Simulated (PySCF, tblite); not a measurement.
# C5H9F3GeO: geometry, infrared bands and NMR shifts

Wanted: the infrared bands and NMR shifts of C5H9F3GeO (`C=CO[C@H]([GeH2][CH3])C(F)(F)F`), by calculation.

Programs: tblite 0.8.0 and PySCF 2.14.0, with density-fitted response routines of our own. Each step states its level of theory. These are calculated values for one molecule in the gas phase, unless marked as measured. Atoms are numbered from 0 throughout.

## 1. The starting structure

19 atoms, charge 0, multiplicity 1; geometry from: force field or distance geometry start.

Bonds of the start (Å): C0–C1 1.35, C1–O2 1.36, O2–C3 1.41, C3–Ge4 1.95, Ge4–C5 1.93, C3–C6 1.52, C6–F7 1.38, C6–F8 1.37, C6–F9 1.36, C0–H10 1.09, C0–H11 1.10, C1–H12 1.08, C3–H13 1.11, Ge4–H14 1.55, Ge4–H15 1.55, C5–H16 1.10, C5–H17 1.13, C5–H18 1.09.

## 2. Relaxing the molecule with GFN2-xTB

Job settings and geometry (Å):

```
{"job": {"kind": "relax", "xc": "GFN2-xTB", "basis": "xTB"}, "charge": 0, "multiplicity": 1}
C      2.598300    -1.367400     0.129700
C      1.693000    -1.131200    -0.848300
O      0.439000    -0.672100    -0.613400
C      0.194700     0.249200     0.424700
Ge    -1.688100     0.746600     0.540800
C     -2.883000    -0.764100     0.356500
C      0.956800     1.521100     0.076100
F      0.736000     2.415700     1.108300
F      0.468300     2.014200    -1.106100
F      2.299000     1.333600    -0.038700
H      3.575500    -1.741200    -0.163800
H      2.334100    -1.186100     1.179400
H      2.041900    -1.348000    -1.849800
H      0.529900    -0.201100     1.383400
H     -1.889500     1.431500     1.921400
H     -1.934700     1.845500    -0.520000
H     -3.820300    -0.409400    -0.106400
H     -3.179100    -1.136700     1.383000
H     -2.481600    -1.590800    -0.234100
```

Run with:

```sh
$ OMP_NUM_THREADS=1 python probes_run.py task.json out
```

One launch serves the whole session: the jobs run in the order shown.

The log of the run:

```text
step      E/eV     max force
  0    -964.24755    3.008
  1    -964.49907    2.145
  2    -964.61365    0.666
  3    -964.65353    0.491
  4    -964.68815    0.349
  5    -964.69836    0.284
  6    -964.71662    0.413
  7    -964.72609    0.346
  8    -964.73409    0.207
  9    -964.73878    0.198
 10    -964.74383    0.226
 11    -964.75031    0.279
 12    -964.75900    0.270
 13    -964.76798    0.237
 14    -964.77557    0.186
 15    -964.78232    0.242
 16    -964.78979    0.233
 17    -964.79766    0.241
 18    -964.80459    0.196
 19    -964.81011    0.161
 20    -964.81560    0.180
 21    -964.82309    0.247
 22    -964.83327    0.234
 23    -964.84238    0.191
 24    -964.84798    0.200
 25    -964.85313    0.166
 26    -964.85725    0.211
 27    -964.86106    0.186
 28    -964.86427    0.136
 29    -964.86761    0.128
 30    -964.87004    0.160
 31    -964.87367    0.189
 32    -964.87653    0.139
 33    -964.87870    0.093
 34    -964.88028    0.096
 35    -964.88196    0.108
 36    -964.88376    0.119
 37    -964.88559    0.099
 38    -964.88761    0.118
 39    -964.89009    0.139
 40    -964.89330    0.157
 41    -964.89672    0.159
 42    -964.89846    0.106
 43    -964.89932    0.073
 44    -964.90015    0.067
 45    -964.90100    0.071
 46    -964.90178    0.067
 47    -964.90238    0.066
 48    -964.90290    0.060
 49    -964.90350    0.058
 50    -964.90424    0.072
 51    -964.90498    0.068
 52    -964.90551    0.044
 53    -964.90583    0.036
 54    -964.90606    0.035
 55    -964.90625    0.030
 56    -964.90642    0.028
 57    -964.90656    0.025
 58    -964.90671    0.033
 59    -964.90685    0.038
 60    -964.90699    0.030
 61    -964.90712    0.029
 62    -964.90726    0.029
 63    -964.90742    0.034
 64    -964.90760    0.038
 65    -964.90778    0.029
 66    -964.90795    0.028
 67    -964.90814    0.032
 68    -964.90835    0.032
 69    -964.90858    0.035
 70    -964.90881    0.032
 71    -964.90903    0.029
 72    -964.90923    0.030
 73    -964.90941    0.032
 74    -964.90959    0.031
 75    -964.90975    0.028
 76    -964.90990    0.028
 77    -964.91003    0.025
 78    -964.91014    0.026
 79    -964.91024    0.027
 80    -964.91035    0.022
 81    -964.91046    0.027
 82    -964.91058    0.025
 83    -964.91068    0.024
 84    -964.91077    0.025
 85    -964.91088    0.023
 86    -964.91101    0.030
 87    -964.91113    0.030
 88    -964.91124    0.029
 89    -964.91136    0.032
 90    -964.91151    0.031
 91    -964.91167    0.031
 92    -964.91180    0.024
 93    -964.91187    0.014
 94    -964.91192    0.015
 95    -964.91195    0.014
 96    -964.91199    0.021
 97    -964.91202    0.014
 98    -964.91206    0.015
 99    -964.91211    0.015
100    -964.91216    0.015
101    -964.91219    0.013
102    -964.91222    0.014
103    -964.91225    0.014
104    -964.91228    0.010
105    -964.91231    0.013
106    -964.91233    0.013
107    -964.91235    0.013
108    -964.91237    0.010
109    -964.91239    0.007
```

Hardware: 1 thread of Arm Neoverse N1, shared host.

Along the way: (not every step is listed)

| step | energy from step 0 (eV) | largest force (eV/Å) |
| --- | --- | --- |
| 0 | 0.0000 | 3.0075 |
| 1 | -0.2515 | 2.1449 |
| 2 | -0.3661 | 0.6660 |
| 3 | -0.4060 | 0.4914 |
| 4 | -0.4406 | 0.3494 |
| 5 | -0.4508 | 0.2839 |
| 6 | -0.4691 | 0.4130 |
| 7 | -0.4785 | 0.3464 |
| 8 | -0.4865 | 0.2066 |
| 17 | -0.5501 | 0.2408 |
| 26 | -0.6097 | 0.2113 |
| 35 | -0.6344 | 0.1079 |
| 44 | -0.6526 | 0.0674 |
| 53 | -0.6583 | 0.0361 |
| 62 | -0.6597 | 0.0287 |
| 71 | -0.6615 | 0.0285 |
| 80 | -0.6628 | 0.0222 |
| 89 | -0.6638 | 0.0317 |
| 98 | -0.6645 | 0.0146 |
| 104 | -0.6647 | 0.0105 |
| 105 | -0.6648 | 0.0129 |
| 106 | -0.6648 | 0.0129 |
| 107 | -0.6648 | 0.0130 |
| 108 | -0.6648 | 0.0100 |
| 109 | -0.6648 | 0.0068 |

Close pairs (by a distance rule), those that changed most:

| bond | before (Å) | after (Å) | change (Å) |
| --- | --- | --- | --- |
| C3–Ge4 | 1.951 | 2.003 | +0.052 |
| Ge4–H14 | 1.554 | 1.502 | -0.052 |
| Ge4–H15 | 1.547 | 1.496 | -0.052 |
| C5–H17 | 1.131 | 1.087 | -0.044 |
| C0–C1 | 1.353 | 1.320 | -0.033 |
| C6–F7 | 1.384 | 1.351 | -0.033 |
| C6–F8 | 1.371 | 1.338 | -0.033 |
| Ge4–C5 | 1.935 | 1.964 | +0.029 |

The end geometry stands in the next job.

## 3. Vibrational analysis with GFN2-xTB

Job settings and geometry (Å):

```
{"job": {"kind": "ir", "xc": "GFN2-xTB", "basis": "xTB"}, "charge": 0, "multiplicity": 1}
C      2.499746    -1.423366     0.045810
C      1.481896    -1.283254    -0.783487
O      0.379375    -0.487386    -0.672291
C      0.231448     0.357202     0.443953
Ge    -1.711351     0.843065     0.409591
C     -2.715233    -0.843129     0.331375
C      0.988013     1.649792     0.289575
F      0.588204     2.518949     1.243167
F      0.731012     2.236195    -0.885696
F      2.321244     1.571839     0.397016
H      3.281709    -2.119506    -0.189370
H      2.618514    -0.865247     0.956595
H      1.399901    -1.852886    -1.699361
H      0.563326    -0.120459     1.370843
H     -2.020530     1.656547     1.634033
H     -1.922998     1.686050    -0.807548
H     -3.783431    -0.656500     0.278036
H     -2.519918    -1.452247     1.210654
H     -2.420730    -1.406408    -0.550029
```

The log of the run:

```text
mode    cm-1     km/mol
  1     -14.2      0.28
  2      44.2      0.05
  3      81.9      0.85
  4     112.7      0.05
  5     120.9      1.49
  6     126.4      0.49
  7     160.0      4.36
  8     162.6      3.29
  9     228.5      4.29
 10     249.0      6.98
 11     281.6      9.37
 12     378.2     22.81
 13     408.2     13.75
 14     460.9      5.02
 15     498.4     11.05
 16     560.5     10.34
 17     585.1     34.38
 18     595.8     40.97
 19     631.9     39.55
 20     653.8     10.09
 21     671.4     91.94
 22     741.2     33.85
 23     796.7    212.27
 24     820.7     62.97
 25     828.6     72.11
 26     839.8     42.60
 27     848.1     38.88
 28     960.0     39.09
 29     992.9     28.44
 30    1027.0     48.75
 31    1034.4    232.99
 32    1045.0    233.61
 33    1147.4     88.83
 34    1157.6    166.17
 35    1190.5    158.88
 36    1259.5     33.81
 37    1290.7     15.32
 38    1323.0     10.76
 39    1406.8     15.84
 40    1443.9      1.46
 41    1450.2      0.81
 42    1711.6    180.70
 43    1990.6    236.59
 44    2064.2    395.01
 45    2920.5     27.73
 46    3012.4     16.10
 47    3022.6     11.87
 48    3034.1     14.90
 49    3070.2     16.64
 50    3136.9      9.51
 51    3167.0     22.90
```

Hardware: 1 thread of Arm Neoverse N1, shared host.

Which atoms move in the most intense modes:

| cm⁻¹ | km/mol | atoms |
| --- | --- | --- |
| 797 | 212.3 | H16 27 %, H14 20 %, H15 19 %, C5 11 % |
| 1034 | 233.0 | C6 54 %, H13 14 % |
| 1045 | 233.6 | C6 60 %, C3 10 % |
| 1158 | 166.2 | H13 31 %, O2 17 %, C1 16 %, C3 14 % |
| 1190 | 158.9 | C6 61 %, H13 15 % |
| 1712 | 180.7 | C1 51 %, C0 40 % |
| 1991 | 236.6 | H14 80 %, H15 19 % |
| 2064 | 395.0 | H15 80 %, H14 19 % |

## 4. NMR shieldings: PBE0/pcSseg-1

Settings changed since step 3:

```diff
@@ -1,2 +1,2 @@
-{"job": {"kind": "ir", "xc": "GFN2-xTB", "basis": "xTB"}, "charge": 0, "multiplicity": 1}
+{"job": {"kind": "nmr", "xc": "PBE0", "basis": "pcSseg-1"}, "charge": 0, "multiplicity": 1}
 C      2.499746    -1.423366     0.045810
```

With the program's defaults for keys left out, this is: GIAO PBE0/pcSseg-1 NMR shielding, non-relativistic, gas phase.

The log of the run:

```text
coarse grid: 76648 points
cycle   1  E = -2646.3297492026  dE =  7.697e-01  |g| = 1.303e+00  |ddm| = 3.970e+00
cycle   2  E = -2646.1347632276  dE =  1.950e-01  |g| = 1.694e+00  |ddm| = 1.520e+00
cycle   3  E = -2646.5416198811  dE = -4.069e-01  |g| = 1.720e-01  |ddm| = 9.765e-01
cycle   4  E = -2646.5454692218  dE = -3.849e-03  |g| = 7.505e-02  |ddm| = 1.267e-01
cycle   5  E = -2646.5462016876  dE = -7.325e-04  |g| = 1.837e-02  |ddm| = 5.475e-02
cycle   6  E = -2646.5462679638  dE = -6.628e-05  |g| = 6.605e-03  |ddm| = 1.933e-02
cycle   7  E = -2646.5462765711  dE = -8.607e-06  |g| = 1.019e-03  |ddm| = 5.882e-03
final grid: 163448 points
cycle   8  E = -2646.5461951331  dE =  6.816e-08  |g| = 1.340e-03  |ddm| = 2.760e-03
cycle   9  E = -2646.5461944811  dE =  6.520e-07  |g| = 2.212e-03  |ddm| = 2.714e-03
cycle  10  E = -2646.5461955185  dE = -1.037e-06  |g| = 2.448e-04  |ddm| = 1.776e-03
cycle  11  E = -2646.5461955314  dE = -1.293e-08  |g| = 4.136e-05  |ddm| = 2.226e-04
cycle  12  E = -2646.5461955317  dE = -2.633e-10  |g| = 5.719e-06  |ddm| = 2.967e-05
converged SCF energy = -2646.5461955317

GIAO shielding tensors (ppm)
atom      isotropic    diamagn.    paramagn.     s11        s22        s33       span
  0 C       95.477     258.739    -163.262     -4.990    112.517    178.903    183.892
  1 C       28.049     249.402    -221.353    -78.987     62.483    100.652    179.639
  2 O      214.246     401.387    -187.141    105.280    238.487    298.971    193.691
  3 C      118.340     253.673    -135.334     91.339    117.518    146.161     54.822
  4 Ge    1460.591    2754.954   -1294.363   1368.469   1459.053   1554.251    185.782
  5 C      195.195     250.688     -55.492    189.436    196.829    199.322      9.886
  6 C       51.484     246.460    -194.975     40.903     55.424     58.125     17.222
  7 F      246.510     474.800    -228.289    160.867    245.076    333.588    172.720
  8 F      257.265     475.712    -218.447    170.535    265.749    335.512    164.977
  9 F      245.403     474.136    -228.734    174.154    233.585    328.470    154.317
 10 H       27.261      28.570      -1.308     25.293     26.187     30.304      5.011
 11 H       27.090      33.674      -6.584     23.796     26.001     31.474      7.678
 12 H       25.023      30.501      -5.477     21.279     25.832     27.958      6.679
 13 H       27.387      34.623      -7.237     25.350     27.212     29.599      4.249
 14 H       27.391      29.434      -2.042     19.914     23.484     38.777     18.863
 15 H       27.392      29.630      -2.238     20.158     24.061     37.955     17.797
 16 H       31.507      27.468       4.038     25.915     27.678     40.927     15.012
 17 H       31.444      30.418       1.026     26.075     28.711     39.547     13.472
 18 H       31.032      31.542      -0.510     24.970     29.654     38.473     13.503
```

Run time: 1.7 min. Hardware: 1 thread of Arm Neoverse N1, shared host; peak memory 1.1 GiB.

Shifts follow as δ = σ(reference) − σ, with reference shieldings (ppm) from runs at the same level and on the same kind of geometry: 1H TMS 31.72, 13C TMS 186.9, 19F CFCl3 170.9, 17O H2O 336.1, 73Ge GeMe4 1331. The references are single molecules in the gas phase, so shifts against H2O, NH3, PH3, H3PO4 or CFCl3 are not on the usual liquid scales and can be off by tens of ppm. Atoms listed in one row are averaged.

| atoms | environment | σ (ppm) | δ (ppm) |
| --- | --- | --- | --- |
| C1 | alkene carbon bearing oxygen | 28.0 | 158.9 |
| C6 | CF3 carbon | 51.5 | 135.4 |
| C0 | β carbon of an enol-ether or enamine type C=C | 95.5 | 91.4 |
| C3 | sp3 CH bonded to Ge and O | 118.3 | 68.6 |
| C5 | methyl carbon bonded to Ge | 195.2 | -8.3 |
| H12 | hydrogen on an alkene carbon bearing oxygen | 25.02 | 6.69 |
| H11 | hydrogen on a β carbon of an enol-ether or enamine type C=C | 27.09 | 4.63 |
| H10 | hydrogen on a β carbon of an enol-ether or enamine type C=C | 27.26 | 4.46 |
| H13 | hydrogen on an sp3 CH bonded to Ge and O | 27.39 | 4.33 |
| H14 | hydrogen on a germanium bonded to 2 C | 27.39 | 4.33 |
| H15 | hydrogen on a germanium bonded to 2 C | 27.39 | 4.33 |
| H16, H17, H18 | hydrogen on a methyl carbon bonded to Ge | 31.33 | 0.39 |
| O2 | ether oxygen | 214.2 | 121.8 |
| Ge4 | germanium bonded to 2 C, 2 H | 1461 | -130 |
| F7, F8, F9 | fluorine of a CF3 group | 249.7 | -78.8 |

The run also stored atomic charges by several schemes (e):

| atoms | Mulliken | IAO | Hirshfeld | ESP fit |
| --- | --- | --- | --- | --- |
| C0 | -0.27 | -0.41 | -0.15 | -0.63 |
| C1 | 0.11 | 0.06 | 0.02 | 0.16 |
| O2 | -0.47 | -0.33 | -0.10 | -0.23 |
| C3 | -0.33 | -0.20 | -0.06 | -0.21 |
| Ge4 | 0.46 | 0.67 | 0.33 | 0.54 |
| C5 | -0.54 | -0.68 | -0.20 | -0.61 |
| C6 | 0.87 | 0.79 | 0.25 | 0.40 |
| F7, F8, F9 | -0.27 | -0.28 | -0.09 | -0.15 |

Mayer bond orders: C0–C1 1.91, C1–O2 1.02, O2–C3 0.83, C3–Ge4 0.76, Ge4–C5 1.02, C3–C6 0.96, C6–F7 0.96, C6–F8 1.00, C6–F9 1.01.

## 5. Outcome

| quantity | value |
| --- | --- |
| strongest single infrared mode (GFN2-xTB) | 2064 cm⁻¹, 395 km/mol |
| zero-point energy (GFN2-xTB) | 79.7 kcal/mol |
| 13C shifts against TMS (PBE0/pcSseg-1) | 158.9, 135.4, 91.4, 68.6, -8.3 ppm |
| 1H shifts against TMS (PBE0/pcSseg-1, means over atoms taken as alike) | 6.69, 4.63, 4.46, 4.33, 4.33, 4.33, 0.39 ppm |
| 17O shifts against H2O (PBE0/pcSseg-1) | 121.8 ppm |
| 73Ge shifts against GeMe4 (PBE0/pcSseg-1) | -130 ppm |
| 19F shifts against CFCl3 (PBE0/pcSseg-1, means over atoms taken as alike) | -78.8 ppm |

Relaxing lowered the energy by 0.665 eV in 109 steps; the close pair that moved most is C3–Ge4, from 1.951 to 2.003 Å. The lowest mode is slightly imaginary (14i cm⁻¹), a soft motion within the noise of the Hessian, so the minimum is not strictly shown. The strongest single mode, at 2064 cm⁻¹, moves mainly H15. GFN2-xTB is a fitted tight-binding method: band positions and strengths are rough. Its intensities can rank the bands wrongly. The most deshielded carbon is C1 (alkene carbon bearing oxygen), at 158.9 ppm: an sp2 carbon further deshielded by the attached heteroatom. H12 (hydrogen on an alkene carbon bearing oxygen) lies farthest downfield among hydrogen, at 6.69 ppm; attached to an sp2 carbon and in the plane of the double bond. Spin-orbit coupling is left out, which matters for shieldings and couplings at and beside the heavy atoms.
